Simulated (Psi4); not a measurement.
# HF/def2-SVP (core potential, sweep point 3) run of SnH2 (SMILES [H][Sn][H])

What is the vertical electron affinity of SnH2 at HF/def2-SVP (core potential, sweep point 3)? 

Program for the calculation: Psi4 1.11.

4 further runs of the same task are left out: 4 set aside as unsound or not needed.

## Step 1: The molecule

The species is SnH2 (3 atoms), meant as a singlet with charge 0. As SMILES, `[H][Sn][H]`. The shape comes from GFN2-xTB, which is rough for such elements, and wasn't checked as a minimum.

Bond lengths: Sn1–H2 1.800 Å, Sn1–H3 1.800 Å. Angles: H2–Sn1–H3 87.0°.

## Step 2: A single-point energy at HF/def2-SVP (core potential, sweep point 3)

Contents of input.inp:

```
memory 1600 mb

molecule {
  0 1
  Sn     0.005160    -0.008860    -0.870070
  H      1.236480    -0.017770     0.442810
  H     -1.241640     0.026630     0.427260
  symmetry c1
}

set {
  reference rhf
  puream true
  scf_type pk
  d_convergence 0.0001
  e_convergence 0.0001
}

result = energy("scf/def2-SVP")
```

On the command line:

```sh
$ psi4 input.inp input.out -n 1
```

input.out (excerpt; [...] marks lines left out):

```text
[...]
    !!!  WARNING: ECP capability is in beta. Please check occupations closely.  !!!
[...]
  Running in c1 symmetry.
[...]
  Nuclear repulsion =   13.150224996113385
[...]
  Multiplicity = 1
[...]
  Nalpha       = 12
  Nbeta        = 12
[...]
    Number of basis functions: 36
[...]
   @RHF iter   1:  -214.44938935319428   -1.78823e+00   4.64197e-03 DIIS/ADIIS
[...]
   @RHF iter   5:  -214.46663022382145   -1.26468e-05   9.52327e-06 DIIS
[...]
    Orbital Energies [Eh]
    ---------------------
    Doubly Occupied:
       1A     -5.862822     2A     -4.057368     3A     -4.047445
       4A     -4.043576     5A     -1.323495     6A     -1.319318
       7A     -1.315056     8A     -1.308977     9A     -1.303392
      10A     -0.610873    11A     -0.399593    12A     -0.322498
[...]
  @RHF Final Energy:  -214.46663022382145
   => Energetics <=
    Nuclear Repulsion Energy =             13.1502249961133852
    One-Electron Energy =                -403.4060537492710523
    Two-Electron Energy =                 175.7891985293362325
    Total Energy =                       -214.4666302238214541
[...]
 Multipole Moments:
 ------------------------------------------------------------------------------------
     Multipole            Electronic (a.u.)      Nuclear  (a.u.)        Total (a.u.)
 ------------------------------------------------------------------------------------
 L = 1.  Multiply by 2.5417464519 to convert [e a0] to [Debye]
 Dipole X            :         -0.0257796            0.0241694           -0.0016102
 Dipole Y            :         -4.2640711            3.9541868           -0.3098843
 Dipole Z            :          0.0000212            0.0000000            0.0000212
 Magnitude           :                                                    0.3098885
[...]
```

Wall time 1.4 s (1 thread of Intel Xeon Gold 6455B (Sapphire Rapids), shared host); peak memory 0.19 GiB.

## Step 3: The doublet anion, same level

Contents of job.dat:

```
memory 1600 mb

molecule {
  -1 2
  Sn     0.005160    -0.008860    -0.870070
  H      1.236480    -0.017770     0.442810
  H     -1.241640     0.026630     0.427260
  symmetry c1
}

set {
  basis         def2-SVP
  reference     uhf
  puream        true
  scf_type      pk
  d_convergence 0.0001
  e_convergence 0.0001
  maxiter       150
}

result = energy('scf')
```

On the command line:

```sh
$ psi4 -i job.dat -o job.out -n 1
```

job.out (excerpt; [...] marks lines left out):

```text
[...]
    !!!  WARNING: ECP capability is in beta. Please check occupations closely.  !!!
[...]
  Running in c1 symmetry.
[...]
  Nuclear repulsion =   13.150224996113385
[...]
  Multiplicity = 2
[...]
  Nalpha       = 13
  Nbeta        = 12
[...]
    Number of basis functions: 36
[...]
   @UHF iter   1:  -214.42997030026385   -1.76881e+00   7.21040e-03 ADIIS/DIIS
[...]
   @UHF iter   5:  -214.48682150684266   -6.10285e-05   4.92625e-05 DIIS
[...]
   @S^2 Observed:                7.636736220E-01
[...]
    Orbital Energies [Eh]
    ---------------------
    Alpha Occupied:
       1A     -5.605534     2A     -3.796552     3A     -3.792520
       4A     -3.788686     5A     -1.060211     6A     -1.058653
       7A     -1.057864     8A     -1.054558     9A     -1.051994
      10A     -0.399569    11A     -0.179395    12A     -0.106939
      13A     -0.037044
    Alpha Virtual:
      14A      0.306219    15A      0.360403    16A      0.474174
      17A      0.568783    18A      0.572823    19A      0.580449
      20A      0.705790    21A      0.708702    22A      0.721653
      23A      0.803837    24A      0.825014    25A      1.031116
[...]
  @UHF Final Energy:  -214.48682150684266
   => Energetics <=
    Nuclear Repulsion Energy =             13.1502249961133852
    One-Electron Energy =                -409.4127763526921058
    Two-Electron Energy =                 181.7757298497360807
    Total Energy =                       -214.4868215068426593
  UHF NO Occupations:
  HONO-2 :   11  A 1.9992245
  HONO-1 :   12  A 1.9942149
[...]
 Multipole Moments:
 ------------------------------------------------------------------------------------
     Multipole            Electronic (a.u.)      Nuclear  (a.u.)        Total (a.u.)
 ------------------------------------------------------------------------------------
 L = 1.  Multiply by 2.5417464519 to convert [e a0] to [Debye]
 Dipole X            :         -0.0267664            0.0241694           -0.0025970
 Dipole Y            :         -4.4372406            3.9541868           -0.4830538
 Dipole Z            :          0.0000231            0.0000000            0.0000231
 Magnitude           :                                                    0.4830608
[...]
```

It took 1.4 s on 1 thread of Intel Xeon Gold 6455B (Sapphire Rapids), shared host; peak memory 0.19 GiB.

## Step 4: What came out

Level: HF/def2-SVP (core potential, sweep point 3).

```
                                         quantity          value
                       singlet SnH2: total energy  -214.46663 Eh
                      singlet SnH2: dipole moment         0.79 D
                        singlet SnH2: HOMO energy       -8.78 eV
                        singlet SnH2: LUMO energy       -0.12 eV
                      singlet SnH2: HOMO–LUMO gap        8.66 eV
                      doublet anion: total energy  -214.48682 Eh
doublet anion: HOMO energy (highest over α and β)       -1.01 eV
 doublet anion: LUMO energy (lowest over α and β)        6.84 eV
                              doublet anion: ⟨S²⟩          0.764
vertical electron affinity (to the doublet anion)       0.549 eV
```

**Reading.** At fixed nuclei the extra electron is bound by 0.55 eV (53.0 kJ/mol). The basis has no diffuse functions, so the error can be as large as this value.
